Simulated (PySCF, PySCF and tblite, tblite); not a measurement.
# C4H9F2S+: a path driven as pyramidal inversion, and NMR exchange

How fast is pyramidal inversion in C4H9F2S+ (`C[S+](C)CC(F)F`), and when do the exchanging lines merge?

Programs: PySCF 2.14.0 with density-fitted response routines of our own, and tblite 0.8.0. All values are computed, except where a source is named. Atoms count from 0 throughout.

## 1. The starting structure

16 atoms, charge 1, multiplicity 1; geometry from: force field or distance geometry start.

Bonds of the start (Å): C0–H7 1.10, C0–H8 1.09, C0–H9 1.11, C0–S1 1.81, C2–H10 1.09, C2–H11 1.09, C2–H12 1.11, C3–C4 1.53, C3–H13 1.09, C3–H14 1.09, C4–F5 1.36, C4–F6 1.34, C4–H15 1.09, S1–C2 1.79, S1–C3 1.83.

## 2. GFN2-xTB relaxation, start minimum

Job settings and geometry (Å):

```
{"job": {"xc": "GFN2-xTB", "basis": "xTB", "kind": "relax"}, "charge": 1, "multiplicity": 1}
C     -1.136800    -1.305300     0.590400
S     -0.611200    -0.631400    -1.003400
C     -1.218300     1.035600    -0.760800
C      1.160900    -0.366000    -0.636900
C      1.594600     0.490300     0.551800
F      1.181800     1.773300     0.393700
F      1.102000     0.042300     1.714600
H     -1.004600    -0.589500     1.413400
H     -0.589100    -2.225400     0.802500
H     -2.214100    -1.542100     0.521000
H     -1.067800     1.402400     0.249500
H     -0.747100     1.701400    -1.481500
H     -2.308400     1.036400    -0.949600
H      1.585300     0.052200    -1.548700
H      1.581400    -1.367600    -0.503400
H      2.683900     0.502400     0.635800
```

On the command line:

```sh
> OMP_NUM_THREADS=1 python ens_run.py task.json out
```

This one command runs the whole study; its stages follow in the order run.

Standard output:

```text
step      E/eV     max force
  0    -691.32707    1.092
  1    -691.36463    0.548
  2    -691.37827    0.302
  3    -691.38612    0.244
  4    -691.39222    0.228
  5    -691.39713    0.211
  6    -691.40190    0.193
  7    -691.40665    0.201
  8    -691.41186    0.210
  9    -691.41674    0.240
 10    -691.42009    0.180
 11    -691.42170    0.085
 12    -691.42254    0.074
 13    -691.42330    0.081
 14    -691.42401    0.081
 15    -691.42449    0.062
 16    -691.42480    0.044
 17    -691.42504    0.037
 18    -691.42525    0.038
 19    -691.42539    0.030
 20    -691.42547    0.029
 21    -691.42554    0.025
 22    -691.42563    0.037
 23    -691.42575    0.037
 24    -691.42587    0.033
 25    -691.42596    0.027
 26    -691.42603    0.021
 27    -691.42608    0.022
 28    -691.42613    0.021
 29    -691.42617    0.018
 30    -691.42621    0.016
 31    -691.42626    0.019
 32    -691.42635    0.030
 33    -691.42653    0.056
 34    -691.42690    0.093
 35    -691.42757    0.132
 36    -691.42843    0.144
 37    -691.42960    0.121
 38    -691.43152    0.105
 39    -691.43278    0.135
 40    -691.43443    0.225
 41    -691.43589    0.154
 42    -691.43750    0.083
 43    -691.43840    0.078
 44    -691.43941    0.095
 45    -691.43988    0.063
 46    -691.44020    0.096
 47    -691.44060    0.055
 48    -691.44129    0.056
 49    -691.44206    0.074
 50    -691.44276    0.090
 51    -691.44374    0.080
 52    -691.44474    0.078
 53    -691.44567    0.051
 54    -691.44625    0.049
 55    -691.44657    0.043
 56    -691.44680    0.041
 57    -691.44696    0.031
 58    -691.44706    0.024
 59    -691.44710    0.022
 60    -691.44715    0.021
 61    -691.44721    0.022
 62    -691.44731    0.026
 63    -691.44740    0.022
 64    -691.44747    0.019
 65    -691.44753    0.021
 66    -691.44761    0.029
 67    -691.44773    0.036
 68    -691.44789    0.032
 69    -691.44800    0.022
 70    -691.44807    0.020
 71    -691.44812    0.020
 72    -691.44818    0.026
 73    -691.44825    0.022
 74    -691.44829    0.012
 75    -691.44831    0.011
 76    -691.44833    0.013
 77    -691.44836    0.016
 78    -691.44838    0.012
 79    -691.44840    0.009
 80    -691.44840    0.008
 81    -691.44841    0.010
 82    -691.44842    0.010
 83    -691.44843    0.010
 84    -691.44845    0.011
 85    -691.44847    0.015
 86    -691.44849    0.022
 87    -691.44853    0.024
 88    -691.44855    0.016
 89    -691.44856    0.006
 90    -691.44856    0.005
 91    -691.44857    0.006
 92    -691.44857    0.007
 93    -691.44858    0.006
 94    -691.44858    0.006
 95    -691.44859    0.004
 96    -691.44859    0.004
 97    -691.44859    0.004
 98    -691.44860    0.007
 99    -691.44860    0.007
100    -691.44861    0.006
101    -691.44861    0.007
102    -691.44863    0.008
103    -691.44864    0.010
104    -691.44864    0.008
105    -691.44865    0.004
106    -691.44865    0.003
```

The energy fell by 0.122 eV, and the atoms moved 0.27 Å (root mean square).

## 3. Relaxed scan, inversion

Job settings and geometry (Å):

```
{"job": {"xc": "GFN2-xTB", "basis": "xTB", "coordinate": [["t", [3, 0, 2, 1], 0.3333333333333333], ["t", [0, 2, 3, 1], 0.3333333333333333], ["t", [2, 3, 0, 1], 0.3333333333333333]], "kind": "drive"}, "charge": 1, "multiplicity": 1}
C     -1.185782    -1.441700     0.524652
S     -0.584884    -0.565703    -0.939652
C     -1.244162     1.087512    -0.626168
C      1.217717    -0.417587    -0.572588
C      1.637254     0.634533     0.449926
F      1.430312     1.873186    -0.033178
F      0.898897     0.533042     1.578049
H     -0.907824    -0.929237     1.440228
H     -0.778897    -2.449239     0.513772
H     -2.268460    -1.502384     0.446016
H     -1.086629     1.395183     0.403245
H     -0.771967     1.790719    -1.307612
H     -2.309092     1.047556    -0.842632
H      1.702076    -0.180777    -1.521524
H      1.543475    -1.404250    -0.243734
H      2.700366     0.538090     0.719789
```

Standard output:

```text
point  coordinate     E/eV
  0     37.500     -691.32550
  1     28.600     -690.95435
  2     18.000     -690.42262
  3      4.200     -689.78793
  4    -17.500     -690.27269
  5    -28.400     -690.83609
  6    -37.800     -691.23284
  7    -45.400     -691.41833
```

The highest point is number 3, 35.5 kcal/mol above the first.

## 4. Nudged elastic band, leg 1

The job, as its differences from that of step 3:

```diff
@@ -1,2 +1,2 @@
-{"job": {"xc": "GFN2-xTB", "basis": "xTB", "coordinate": [["t", [3, 0, 2, 1], 0.3333333333333333], ["t", [0, 2, 3, 1], 0.3333333333333333], ["t", [2, 3, 0, 1], 0.3333333333333333]], "kind": "drive"}, "charge": 1, "multiplicity": 1}
+{"job": {"xc": "GFN2-xTB", "basis": "xTB", "kind": "neb"}, "charge": 1, "multiplicity": 1}
 C     -1.185782    -1.441700     0.524652
```

Standard output:

```text
image   E - E0 / eV
  0       0.0000
  1       0.0235
  2       0.0535
  3       0.3117
  4       0.8487
  5       0.1075
  6       0.0213
```

The run did not converge, so its numbers are no properties of the molecule.

## 5. Saddle search, leg 1

Job settings and geometry (Å):

```
{"job": {"xc": "GFN2-xTB", "basis": "xTB", "kind": "saddle"}, "charge": 1, "multiplicity": 1}
C     -1.339625    -1.574478     0.711792
S     -0.540195    -0.247533    -0.269044
C     -1.442418     1.225315    -0.877679
C      1.287159    -0.274514    -0.493893
C      1.988563     0.575627     0.562092
F      1.519481     1.838766     0.496640
F      1.683087     0.108912     1.788388
H     -1.260214    -1.396444     1.782394
H     -0.832574    -2.487673     0.417577
H     -2.374357    -1.585947     0.383610
H     -1.454224     2.028025    -0.143025
H     -0.912294     1.522556    -1.777067
H     -2.442673     0.877998    -1.114833
H      1.460462     0.116041    -1.494894
H      1.577232    -1.320699    -0.417664
H      3.082591     0.594050     0.445606
```

Standard output:

```text
step      E/eV     max force
  0    -689.78793   1.9984
  1    -689.68109   0.3402
  2    -689.68132   0.1794
  3    -689.67893   0.2332
  4    -689.67872   0.2471
  5    -689.68204   0.0851
  6    -689.68450   0.1248
  7    -689.68425   0.2751
  8    -689.68689   0.0569
  9    -689.68868   0.0915
 10    -689.69030   0.0982
 11    -689.69277   0.0613
 12    -689.69428   0.1510
 13    -689.69402   0.0319
 14    -689.69507   0.0620
 15    -689.69458   0.0166
 16    -689.69521   0.0132
 17    -689.69607   0.0314
 18    -689.69668   0.0466
 19    -689.69770   0.0431
 20    -689.69876   0.0591
 21    -689.70004   0.0412
 22    -689.70073   0.1184
 23    -689.70069   0.0203
 24    -689.70129   0.0385
 25    -689.70175   0.0440
 26    -689.70228   0.0278
 27    -689.70245   0.0846
 28    -689.70245   0.0158
 29    -689.70262   0.0279
 30    -689.70277   0.0325
 31    -689.70294   0.0173
 32    -689.70301   0.0298
 33    -689.70306   0.0077
 34    -689.70302   0.0467
 35    -689.70308   0.0131
 36    -689.70310   0.0045
 37    -689.70310   0.0014
lowest wavenumbers (cm-1): -568.2 23.6 59.1 70.2 74.0 123.6
```

Point group Cs; 1 imaginary mode, 568i cm⁻¹, carried by S1, C0, C2. It was not shown to link both ends.

## 6. Saddle search, leg 1

Job settings and geometry (Å):

```
{"job": {"xc": "GFN2-xTB", "basis": "xTB", "kind": "saddle"}, "charge": 1, "multiplicity": 1}
C     -1.210794    -1.321649     0.834666
S     -0.479643     0.186263     0.110719
C     -1.484906     1.082898    -1.095675
C      1.186443    -0.176766    -0.591935
C      1.985602     0.326601     0.622031
F      1.599913     1.596323     0.885189
F      1.603945    -0.410320     1.693449
H     -1.144713    -1.058166     1.899636
H     -0.660020    -2.250307     0.664294
H     -2.249413    -1.411995     0.532453
H     -1.925793     1.843458    -0.434636
H     -0.807647     1.582222    -1.800939
H     -2.252076     0.489070    -1.586423
H      1.388368     0.436524    -1.471900
H      1.374784    -1.228563    -0.801618
H      3.075950     0.314408     0.540692
```

Standard output:

```text
step      E/eV     max force
  0    -690.59990   1.0327
  1    -690.73976   0.6444
  2    -690.84166   0.4179
  3    -690.93097   0.3835
  4    -691.02452   0.2720
  5    -691.10612   0.5991
  6    -691.05776   0.1981
  7    -691.10082   0.1828
  8    -691.14598   0.2193
  9    -691.19152   0.2549
 10    -691.23080   0.2113
 11    -691.27065   0.1862
 12    -691.29118   0.2458
 13    -691.30979   0.2074
 14    -691.31855   0.2274
 15    -691.32394   0.0842
 16    -691.33453   0.0920
 17    -691.34277   0.0922
 18    -691.34900   0.1251
 19    -691.35188   0.1557
 20    -691.35248   0.2716
 21    -691.35455   0.0499
 22    -691.35574   0.0760
 23    -691.35658   0.0789
 24    -691.35693   0.0344
 25    -691.35703   0.0865
 26    -691.35718   0.0210
 27    -691.35727   0.0211
 28    -691.35729   0.0037
lowest wavenumbers (cm-1): -163.6 32.6 103.7 149.9 197.5 216.8
```

Point group C1; 1 imaginary mode, 164i cm⁻¹, carried by H7, H9, H8. It was not shown to link both ends.

## 7. Shieldings, start: B3LYP/pcSseg-1 in methanol

Job settings and geometry (Å):

```
{"job": {"kind": "nmr", "xc": "B3LYP", "basis": "pcSseg-1", "solvent": "methanol", "pop": false}, "charge": 1, "multiplicity": 1}
C     -1.185782    -1.441700     0.524652
S     -0.584884    -0.565703    -0.939652
C     -1.244162     1.087512    -0.626168
C      1.217717    -0.417587    -0.572588
C      1.637254     0.634533     0.449926
F      1.430312     1.873186    -0.033178
F      0.898897     0.533042     1.578049
H     -0.907824    -0.929237     1.440228
H     -0.778897    -2.449239     0.513772
H     -2.268460    -1.502384     0.446016
H     -1.086629     1.395183     0.403245
H     -0.771967     1.790719    -1.307612
H     -2.309092     1.047556    -0.842632
H      1.702076    -0.180777    -1.521524
H      1.543475    -1.404250    -0.243734
H      2.700366     0.538090     0.719789
```

Standard output:

```text
coarse grid: 13720 points
cycle   1  E = -755.3516256793  dE =  8.991e-01  |g| = 7.516e-01  |ddm| = 3.370e+00
cycle   2  E = -755.2634916184  dE =  8.813e-02  |g| = 1.082e+00  |ddm| = 1.053e+00
cycle   3  E = -755.4487986038  dE = -1.853e-01  |g| = 7.566e-02  |ddm| = 6.159e-01
cycle   4  E = -755.4496556036  dE = -8.570e-04  |g| = 3.608e-02  |ddm| = 8.412e-02
cycle   5  E = -755.4499243705  dE = -2.688e-04  |g| = 5.696e-03  |ddm| = 3.254e-02
cycle   6  E = -755.4499302963  dE = -5.926e-06  |g| = 1.605e-03  |ddm| = 5.893e-03
final grid: 128136 points
cycle   7  E = -755.5114854464  dE = -3.820e-05  |g| = 8.486e-03  |ddm| = 2.129e-02
cycle   8  E = -755.5114750703  dE =  1.038e-05  |g| = 1.136e-02  |ddm| = 1.262e-02
cycle   9  E = -755.5115012294  dE = -2.616e-05  |g| = 1.109e-03  |ddm| = 6.930e-03
cycle  10  E = -755.5115014262  dE = -1.968e-07  |g| = 2.110e-04  |ddm| = 9.064e-04
cycle  11  E = -755.5115014339  dE = -7.763e-09  |g| = 6.360e-05  |ddm| = 1.753e-04
cycle  12  E = -755.5115014347  dE = -7.922e-10  |g| = 1.707e-05  |ddm| = 6.765e-05
converged SCF energy = -755.5115014347

GIAO shielding tensors (ppm)
atom      isotropic    diamagn.    paramagn.     s11        s22        s33       span
  0 C      147.526     252.557    -105.030    126.459    134.505    181.614     55.155
  1 S      413.741    1057.586    -643.845    324.471    418.328    498.423    173.951
  2 C      150.151     253.084    -102.933    134.673    138.879    176.901     42.227
  3 C      132.172     255.086    -122.914    119.751    126.646    150.119     30.368
  4 C       57.406     237.757    -180.351     42.501     57.175     72.541     30.040
  5 F      296.812     476.257    -179.445    193.197    301.517    395.723    202.526
  6 F      308.277     478.544    -170.268    210.028    316.635    398.166    188.138
  7 H       28.230      31.556      -3.326     22.464     29.058     33.170     10.706
  8 H       28.691      29.158      -0.468     24.374     25.493     36.205     11.832
  9 H       28.777      28.734       0.043     24.160     25.621     36.551     12.391
 10 H       28.390      31.881      -3.491     23.904     28.343     32.922      9.018
 11 H       28.418      29.981      -1.563     23.800     26.276     35.179     11.378
 12 H       28.667      28.714      -0.046     23.860     25.665     36.477     12.617
 13 H       28.009      29.340      -1.331     23.639     26.076     34.313     10.675
 14 H       28.222      30.472      -2.250     24.045     26.417     34.205     10.160
 15 H       24.753      25.744      -0.991     21.845     22.789     29.626      7.780
```

Wall time 16 s (1 thread of Arm Neoverse V2, shared host); peak memory 0.88 GiB.

This run: HOMO -9.45 eV, LUMO -0.77 eV.

(Part 1 of 2 ends here.)
